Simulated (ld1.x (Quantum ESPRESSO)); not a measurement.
# Pseudopotential generation for niobium: RRKJ, PBE

Do these settings give a usable potential? It is generated, then checked for transferability, scattering, ghosts and hardness.

Program: ld1.x (Quantum ESPRESSO) 7.5. Reference atom: PBE, scalar-relativistic, spherical and spin-unpolarised. All values are calculated.

## (1) The atom and the settings

Typed settings, in words:

```json
{
 "element": "niobium (Nb, Z = 41)",
 "type": "norm-conserving RRKJ (Kleinman–Bylander form)",
 "frozen core": "[Kr]",
 "valence charge": "5",
 "reference configuration": "4d4 5s0.5 5p0 (charge +0.5)",
 "partial waves": "5s (bound): rc 2.95 bohr; 5p (bound, empty): rc 4.20 bohr; 4d (bound): rc 1.45 bohr",
 "local potential": "the d channel",
 "core correction": "Bessel-smoothed model core inside 0.80 bohr"
}
```

## (2) Generating the potential

The input, Nb.in:

```
 &input
   title='Nb', zed=41., rel=1, dft='PBE', iswitch=3,
   config='[Kr] 4d4 5s0.5 5p0',
   nld=3, rlderiv=4.55, eminld=-2.0, emaxld=5.0, deld=0.02
 /
 &inputp
   pseudotype=2, tm=.false., rho0=0.001, lloc=2,
   nlcc=.true., new_core_ps=.true., rcore=0.80,
   file_pseudopw='Nb.UPF', file_wfcaegen='ae.wfc', file_wfcncgen='nc.wfc', file_beta='beta', file_chi='chi'
 /
3
5S  1  0   0.50   0.00  2.95  2.95  0.0
5P  2  1   0.00   0.00  4.20  4.20  0.0
4D  3  2   4.00   0.00  1.45  1.45  0.0
 &test
   configts(1)='4d4 5s0.5 5p0'
 /
```

The run is started by

```sh
$ ld1.x < Nb.in > Nb.out
```

Output in Nb.out (without the banner and most projector matrices):

```text
     Program LD1 v.7.5
     --------------------------- All-electron run ----------------------------

     Nb
     scalar relativistic calculation

     atomic number is 41.00
     dft =PBE   lsd =0 sic =0 latt =0  beta=0.20 tr2=1.0E-14
     Exchange-correlation= PBE
                           (   1   4   3   4   0   0   0)
     mesh =1227 r(mesh) = 100.62774 a.u. xmin = -7.00 dx = 0.01250
     1 Ry =  13.60569312 eV, c = 137.03599908

     n l     nl                  e(Ry)          e(Ha)          e(eV)
     1 0     1S 1( 2.00)     -1382.6292      -691.3146    -18811.6284
     2 0     2S 1( 2.00)      -193.5834       -96.7917     -2633.8364
     2 1     2P 1( 6.00)      -172.8739       -86.4370     -2352.0696
     3 0     3S 1( 2.00)       -32.4832       -16.2416      -441.9558
     3 1     3P 1( 6.00)       -25.7131       -12.8565      -349.8444
     4 0     4S 1( 2.00)        -4.5150        -2.2575       -61.4297
     4 1     4P 1( 6.00)        -2.7619        -1.3810       -37.5780
     3 2     3D 1(10.00)       -14.6475        -7.3238      -199.2900
     4 2     4D 1( 4.00)        -0.4433        -0.2216        -6.0311
     5 0     5S 1( 0.50)        -0.4856        -0.2428        -6.6074
     5 1     5P 1( 0.00)        -0.2443        -0.1221        -3.3234

     final scf error:  5.8E-15 reached in  26 iterations

     Etot =   -7639.035245 Ry,   -3819.517623 Ha, -103934.369304 eV

     Ekin =    7865.414732 Ry,    3932.707366 Ha,  107014.419133 eV
     Encl =  -18395.153666 Ry,   -9197.576833 Ha, -250278.815733 eV
     Eh   =    3127.920976 Ry,    1563.960488 Ha,   42557.532911 eV
     Exc  =    -237.217287 Ry,    -118.608644 Ha,   -3227.505614 eV

     normalization and overlap integrals

     s(1S/1S) =  1.000000  <r> =   0.0361  <r2> =    0.0018  r(max) =   0.0235
     s(2S/2S) =  1.000000  <r> =   0.1580  <r2> =    0.0294  r(max) =   0.1335
     s(2P/2P) =  1.000000  <r> =   0.1377  <r2> =    0.0232  r(max) =   0.1066
     s(3S/3S) =  1.000000  <r> =   0.4432  <r2> =    0.2251  r(max) =   0.3961
     s(3P/3P) =  1.000000  <r> =   0.4458  <r2> =    0.2314  r(max) =   0.3912
     s(4S/4S) =  1.000000  <r> =   1.1598  <r2> =    1.5263  r(max) =   1.0371
     s(4P/4P) =  1.000000  <r> =   1.3041  <r2> =    1.9541  r(max) =   1.1179
     s(3D/3D) =  1.000000  <r> =   0.4330  <r2> =    0.2261  r(max) =   0.3325
     s(4D/4D) =  1.000000  <r> =   2.1321  <r2> =    5.6833  r(max) =   1.4902
     s(5S/5S) =  1.000000  <r> =   3.5493  <r2> =   14.3684  r(max) =   3.0009
     s(5P/5P) =  1.000000  <r> =   4.7574  <r2> =   26.0177  r(max) =   3.9018

     ------------------------ End of All-electron run ------------------------

     --------------------- Generating NC pseudopotential ---------------------

      Generating local pot.: lloc=2, matching radius rcloc =   1.4500

      Computing core charge for nlcc:

       r > 0.81 : true rho core
      Core charge pseudized with two Bessel functions
      Integrated core pseudo-charge :  17.42

      Wfc   5S  rcut= 2.964  Estimated cut-off energy=        5.03 Ry
      Using 4 Bessel functions for this wfc, rho(0) = 0.001
      This function has    0 nodes for 0 < r <    2.964

      Wfc   5P  rcut= 4.206  Estimated cut-off energy=        9.87 Ry
      This function has    0 nodes for 0 < r <    4.206

     ------------------- End of pseudopotential generation -------------------

     [... the all-electron block is printed once more ...]


     Computing logarithmic derivative in   4.56171
     Computing logarithmic derivative in   4.56171
     Computing the partial wave expansion
     R is outside the sphere for l=    0 j= 0.00
     R is outside the sphere for l=    1 j= 0.00
       no projector for channel:   2

     ---------------------- Testing the pseudopotential ----------------------

     Nb
     scalar relativistic calculation

     atomic number is 41.00   valence charge is  5.00
     dft =PBE   lsd =0 sic =0 latt =0  beta=0.20 tr2=1.0E-14
     mesh =1227 r(mesh) = 100.62774 xmin = -7.00 dx = 0.01250

     n l     nl             e AE (Ry)        e PS (Ry)    De AE-PS (Ry)
     3 2     4D   1( 4.00)       -0.44328       -0.44326       -0.00002
     1 0     5S   1( 0.50)       -0.48563       -0.48564        0.00000
     2 1     5P   1( 0.00)       -0.24426       -0.24426        0.00000

     eps = 4.2E-15  iter = 16

     Etot =   -7639.035245 Ry,   -3819.517623 Ha, -103934.369304 eV
     Etotps =   -47.631471 Ry,     -23.815735 Ha,    -648.059172 eV

     Ekin =      12.523000 Ry,       6.261500 Ha,     170.384098 eV
     Encl =     -26.425753 Ry,     -13.212877 Ha,    -359.540689 eV
     Ehrt =       8.134116 Ry,       4.067058 Ha,     110.670289 eV
     Ecxc =     -42.031794 Ry,     -21.015897 Ha,    -571.871695 eV
     (Ecc =     -37.804306 Ry,     -18.902153 Ha,    -514.353787 eV)
     Epseu=       0.168961 Ry,       0.084480 Ha,       2.298825 eV

     ---------------------- End of pseudopotential test ----------------------
```

It took 2.2 s on 1 thread of Neoverse-V1, shared host. (Generation and the later configuration tests together.)

Partial waves on a coarse radial grid (AE all-electron, PS pseudo):

```
r (bohr)    5p AE   5p PS
   0.210   0.0585  0.0009
   0.420   0.0863  0.0039
   0.630  -0.0796  0.0103
   0.840  -0.1891  0.0219
   1.050  -0.2041  0.0404
   1.260  -0.1525  0.0672
   1.470  -0.0675  0.1026
   1.680   0.0280  0.1461
   1.890   0.1213  0.1959
   2.100   0.2059  0.2494
   2.310   0.2794  0.3032
   2.520   0.3410  0.3541
   2.730   0.3910  0.3991
   2.940   0.4304  0.4363
   3.150   0.4600  0.4647
   3.360   0.4808  0.4843
   3.570   0.4940  0.4961
   3.780   0.5005  0.5013
   3.990   0.5014  0.5016
   4.200   0.4977  0.4977
   4.410   0.4901  0.4901
   4.620   0.4794  0.4794
   4.830   0.4663  0.4663
   5.040   0.4513  0.4513
   5.250   0.4348  0.4348
   5.460   0.4172  0.4172
```

(Part 1 of 2 ends here.)
